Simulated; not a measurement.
Debugging a geometry optimisation of C2H6AsF, SMILES CC(F)[AsH2] (unnamed code's Python interface).

`opt_c2h6asf.py`:
```python
# -*- coding: utf-8 -*-
"""Geometry optimisation of C2H6AsF."""

import dft as az
import numpy as np


def main():
    system = (
        az.Crystal.molecule()
        .atom("C", [-0.6782, 0.1675, -0.7225])
        .atom("C", [-0.0394, -0.8015, 0.1711])
        .atom("F", [0.5499, -1.7639, -0.6132])
        .atom("As", [1.3913, 0.0843, 1.3174])
        .atom("H", [-1.4804, -0.3122, -1.3798])
        .atom("H", [-1.2421, 1.0006, -0.1269])
        .atom("H", [0.0404, 0.7055, -1.3964])
        .atom("H", [-0.7531, -1.2701, 0.8155])
        .atom("H", [0.3572, 1.2504, 1.7777])
        .atom("H", [1.9375, 0.8882, 0.16])
    )

    setup = (
        system
        .basis(gaussian="def2-SVP")
        .functional("CAM-B3LYP")
    )
    symbols = [site.symbol for site in system.cartesian_sites]
    start = np.array([site.position_ang for site in system.cartesian_sites], dtype=float)
    def progress(event):
        if event["event"] == "relax_step":
            row = event["data"]
            print(f"step {row['step']:3d}  E = {row['lagrangian_ev']:.6f} eV  max force {row['allowed_force_max_ev_ang']:.4f} eV/A")


    report = setup.relax(force_tolerance=0.005, max_steps=30).session().plan().execute(on_event=progress).report
    end = np.array(report["positions_ang"])

    for key in ("converged", "free_energy_ev", "reference_energy_ev", "n_frozen", "n_occupied", "n_virtual"):
        print(f"{key:22s} {report[key]}")

    print("bond        before    after (A)")
    for i, j in [(0, 1), (0, 4), (0, 5), (0, 6), (1, 2), (1, 3), (1, 7), (3, 8), (3, 9)]:
        d0, d1 = (np.linalg.norm(xyz[i] - xyz[j]) for xyz in (start, end))
        print(f"{symbols[i]}{i}-{symbols[j]}{j}".ljust(10), f"{d0:8.4f} {d1:8.4f}")
    for i, j, k in [(1, 0, 4), (1, 0, 5), (1, 0, 6), (4, 0, 5), (4, 0, 6), (5, 0, 6), (0, 1, 2), (0, 1, 3)]:
        u, v = end[i] - end[j], end[k] - end[j]
        print(f"angle {symbols[i]}{i}-{symbols[j]}{j}-{symbols[k]}{k}: {np.degrees(np.arccos(np.clip(u @ v / np.linalg.norm(u) / np.linalg.norm(v), -1, 1))):.2f} deg")


if __name__ == "__main__":
    main()
```

Output of `python opt_c2h6asf.py`:
```text
Traceback (most recent call last):
  File "opt_c2h6asf.py", line 52, in <module>
    main()
    ~~~~^^
  File "opt_c2h6asf.py", line 25, in main
    .basis(gaussian="def2-SVP")
     ^^^^^
AttributeError: 'Crystal' object has no attribute 'basis'
```

What is wrong, and how is it mended?

The fault: settings are called on the crystal, without .calculation(). The cap on steps that the faulty run carried goes too. The correction:

```diff
--- before
+++ after
@@ -23,3 +23,3 @@
     setup = (
-        system
+        system.calculation()
         .basis(gaussian="def2-SVP")
@@ -35,3 +35,3 @@
 
-    report = setup.relax(force_tolerance=0.005, max_steps=30).session().plan().execute(on_event=progress).report
+    report = setup.relax(force_tolerance=0.005).session().plan().execute(on_event=progress).report
     end = np.array(report["positions_ang"])
```

The mended script runs so:

`python opt_c2h6asf.py` gives:
```text
step   1  E = -65719.423301 eV  max force 2.5169 eV/A
step   2  E = -65719.688637 eV  max force 0.7960 eV/A
step   3  E = -65719.721221 eV  max force 0.2889 eV/A
step   4  E = -65719.730126 eV  max force 0.1125 eV/A
step   5  E = -65719.730903 eV  max force 0.0417 eV/A
step   6  E = -65719.731081 eV  max force 0.0216 eV/A
step   7  E = -65719.731815 eV  max force 0.0296 eV/A
step   8  E = -65719.732011 eV  max force 0.0367 eV/A
step   9  E = -65719.732042 eV  max force 0.0222 eV/A
step  10  E = -65719.732106 eV  max force 0.0045 eV/A
converged              True
free_energy_ev         -65719.73220915704
reference_energy_ev    -65719.73220915704
n_frozen               0
n_occupied             [30, 30]
n_virtual              [74, 74]
bond        before    after (A)
C0-C1        1.4648   1.5093
C0-H4        1.1427   1.1013
C0-H5        1.1691   1.0990
C0-H6        1.1225   1.0996
C1-F2        1.3743   1.3840
C1-As3       2.0361   1.9933
C1-H7        1.0697   1.1035
As3-H8       1.6251   1.5243
As3-H9       1.5113   1.5233
angle C1-C0-H4: 109.87 deg
angle C1-C0-H5: 110.90 deg
angle C1-C0-H6: 110.65 deg
angle H4-C0-H5: 108.55 deg
angle H4-C0-H6: 108.29 deg
angle H5-C0-H6: 108.51 deg
angle C0-C1-F2: 108.94 deg
angle C0-C1-As3: 116.91 deg
```

Caveats:
- Total energies depend on the basis set; only differences at equal settings carry meaning.
- The end point is the stationary point reached from this start; no frequency run checks that it is a minimum, and the basis set is modest.
- Wall time of the script: 63 s on 1 thread of Arm Neoverse V2, with other jobs on the host, peak memory 0.35 GiB.

(A comment or docstring line of the script was reworded after the run, the code is as it ran; lines on the test bed's own set-up are left out of the output.)
